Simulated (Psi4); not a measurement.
**HfO2 (SMILES [O]=[Hf]=[O]) at MN15/def2-TZVPP (core potential, sweep point 4)**

Aim: the vertical electron affinity of HfO2 at MN15/def2-TZVPP (core potential, sweep point 4), from 2 runs. The job is set up through a Python script.

The calculation is run with Psi4 1.11.

## 1. The structure to begin with

HfO2: 3 atoms, total charge 0, spin state singlet. As SMILES, `[O]=[Hf]=[O]`. The shape comes from GFN2-xTB, which is rough for such elements, and wasn't checked as a minimum.

Bond lengths: O1–Hf2 1.784 Å, Hf2–O3 1.784 Å. Angles: O1–Hf2–O3 112.5°.

## 2. A single-point energy at MN15/def2-TZVPP (core potential, sweep point 4)

calc.py

```python
import psi4

psi4.set_memory(1600000000)
psi4.set_num_threads(1)
psi4.set_output_file('hfo2.out', False)

mol = psi4.geometry("""
O      1.31241479     2.42931852     0.78911184
Hf     0.63147088    -0.86919843     0.63693219
O     -1.94388568    -1.56012009    -1.42604403
units bohr
symmetry c1
""")

options = {'puream': True, 'scf_type': 'pk', 'dft_radial_points': 99, 'dft_spherical_points': 590}
psi4.set_options(options)

energy_value = psi4.energy('mn15/def2-TZVPP')
print(f'total energy {energy_value:.8f} hartree = {energy_value * 27.211386:.5f} eV')
```

On the command line:

```console
$ python calc.py
```

hfo2.out:

```text
[...]
    !!!  WARNING: ECP capability is in beta. Please check occupations closely.  !!!
[...]
  Running in c1 symmetry.
[...]
  Nuclear repulsion =   68.366085894076377
[...]
  Multiplicity = 1
[...]
  Nalpha       = 14
  Nbeta        = 14
[...]
    Number of basis functions: 118
[...]
   @RKS iter   1:  -197.47904947092007   -1.39263e-01   1.24292e-02 DIIS/ADIIS
[...]
   @RKS iter  11:  -198.34577198064085   -5.58774e-08   3.85948e-07 DIIS
[...]
    Orbital Energies [Eh]
    ---------------------
    Doubly Occupied:
       1A    -18.747964     2A    -18.747940     3A     -2.493278
       4A     -1.357106     5A     -1.352299     6A     -1.348068
       7A     -0.868948     8A     -0.843974     9A     -0.359893
      10A     -0.339653    11A     -0.337528    12A     -0.318018
      13A     -0.312686    14A     -0.279284
[...]
  @RKS Final Energy:  -198.34577198064085
   => Energetics <=
    Nuclear Repulsion Energy =             68.3660858940763774
    One-Electron Energy =                -424.5724896628822194
    Two-Electron Energy =                 171.2121929639553741
    DFT Exchange-Correlation Energy =     -13.3515611757903887
    Empirical Dispersion Energy =           0.0000000000000000
    VV10 Nonlocal Energy =                  0.0000000000000000
    Total Energy =                       -198.3457719806408477
[...]
 Multipole Moments:
 ------------------------------------------------------------------------------------
     Multipole            Electronic (a.u.)      Nuclear  (a.u.)        Total (a.u.)
 ------------------------------------------------------------------------------------
 L = 1.  Multiply by 2.5417464519 to convert [e a0] to [Debye]
 Dipole X            :         18.0523014          -15.7697935            2.2825079
 Dipole Y            :        -17.6547745           15.4223567           -2.2324178
 Dipole Z            :          0.0000005            0.0000000            0.0000005
 Magnitude           :                                                    3.1927310
[...]
```

On the terminal:

```text
total energy -198.34577198 hartree = -5397.26336 eV
```

Run time: 15 s. Hardware: 1 thread of Intel Xeon 6975P-C (Granite Rapids), shared host; peak memory 0.71 GiB.

## 3. The doublet anion at the same level

run.py

```python
import psi4

psi4.set_memory(1600000000)
psi4.set_num_threads(1)
psi4.set_output_file('psi4.out', False)

mol = psi4.geometry("""
-1 2
O      1.31241479     2.42931852     0.78911184
Hf     0.63147088    -0.86919843     0.63693219
O     -1.94388568    -1.56012009    -1.42604403
units au
symmetry c1
""")

psi4.set_options({
    'basis': 'def2-TZVPP',
    'reference': 'uks',
    'puream': True,
    'scf_type': 'pk',
    'dft_radial_points': 99,
    'dft_spherical_points': 590,
    'maxiter': 150,
})

energy_value, wavefunction = psi4.energy('MN15', return_wfn=True)
print(f'total energy {energy_value:.8f} hartree = {energy_value * 27.211386:.5f} eV')
```

On the command line:

```console
$ python run.py
```

psi4.out:

```text
[...]
    !!!  WARNING: ECP capability is in beta. Please check occupations closely.  !!!
[...]
  Running in c1 symmetry.
[...]
  Nuclear repulsion =   68.366085894076377
[...]
  Multiplicity = 2
[...]
  Nalpha       = 15
  Nbeta        = 14
[...]
    Number of basis functions: 118
[...]
   @UKS iter   1:  -197.57168956826277   -2.31903e-01   1.23712e-02 DIIS/ADIIS
[...]
   @UKS iter  11:  -198.42159566544541   -1.02526e-07   6.94955e-07 DIIS
[...]
   @S^2 Observed:                7.515601933E-01
[...]
    Orbital Energies [Eh]
    ---------------------
    Alpha Occupied:
       1A    -18.543751     2A    -18.543727     3A     -2.263973
       4A     -1.131428     5A     -1.123992     6A     -1.118653
       7A     -0.668027     8A     -0.641576     9A     -0.160118
      10A     -0.140630    11A     -0.134922    12A     -0.118983
      13A     -0.116069    14A     -0.082321    15A     -0.029138
    Alpha Virtual:
      16A      0.133898    17A      0.145730    18A      0.194616
      19A      0.247229    20A      0.253897    21A      0.255788
      22A      0.305313    23A      0.345179    24A      0.351933
      25A      0.371669    26A      0.376093    27A      0.379154
[...]
  @UKS Final Energy:  -198.42159566544541
   => Energetics <=
    Nuclear Repulsion Energy =             68.3660858940763774
    One-Electron Energy =                -430.4849972433225389
    Two-Electron Energy =                 177.1563859751398411
    DFT Exchange-Correlation Energy =     -13.4590702913390761
    Empirical Dispersion Energy =           0.0000000000000000
    VV10 Nonlocal Energy =                  0.0000000000000000
    Total Energy =                       -198.4215956654454089
[...]
 Multipole Moments:
 ------------------------------------------------------------------------------------
     Multipole            Electronic (a.u.)      Nuclear  (a.u.)        Total (a.u.)
 ------------------------------------------------------------------------------------
 L = 1.  Multiply by 2.5417464519 to convert [e a0] to [Debye]
 Dipole X            :         17.2238016          -15.7697935            1.4540081
 Dipole Y            :        -16.8446235           15.4223567           -1.4222668
 Dipole Z            :         -0.0000031            0.0000000           -0.0000031
 Magnitude           :                                                    2.0339573
[...]
```

On the terminal:

```text
total energy -198.42159567 hartree = -5399.32663 eV
```

Run time: 24 s. Hardware: 1 thread of Intel Xeon 6975P-C (Granite Rapids), shared host; peak memory 0.72 GiB.

## 4. What came out

Level: MN15/def2-TZVPP (core potential, sweep point 4).

```
                                         quantity          value
                       singlet HfO2: total energy  -198.34577 Eh
                      singlet HfO2: dipole moment         8.12 D
                        singlet HfO2: HOMO energy       -7.60 eV
                        singlet HfO2: LUMO energy       -2.71 eV
                      singlet HfO2: HOMO–LUMO gap        4.89 eV
                      doublet anion: total energy  -198.42160 Eh
doublet anion: HOMO energy (highest over α and β)       -0.79 eV
 doublet anion: LUMO energy (lowest over α and β)        2.42 eV
                              doublet anion: ⟨S²⟩          0.752
vertical electron affinity (to the doublet anion)       2.063 eV
```

**Reading.** At fixed nuclei the extra electron is bound by 2.06 eV (199 kJ/mol).
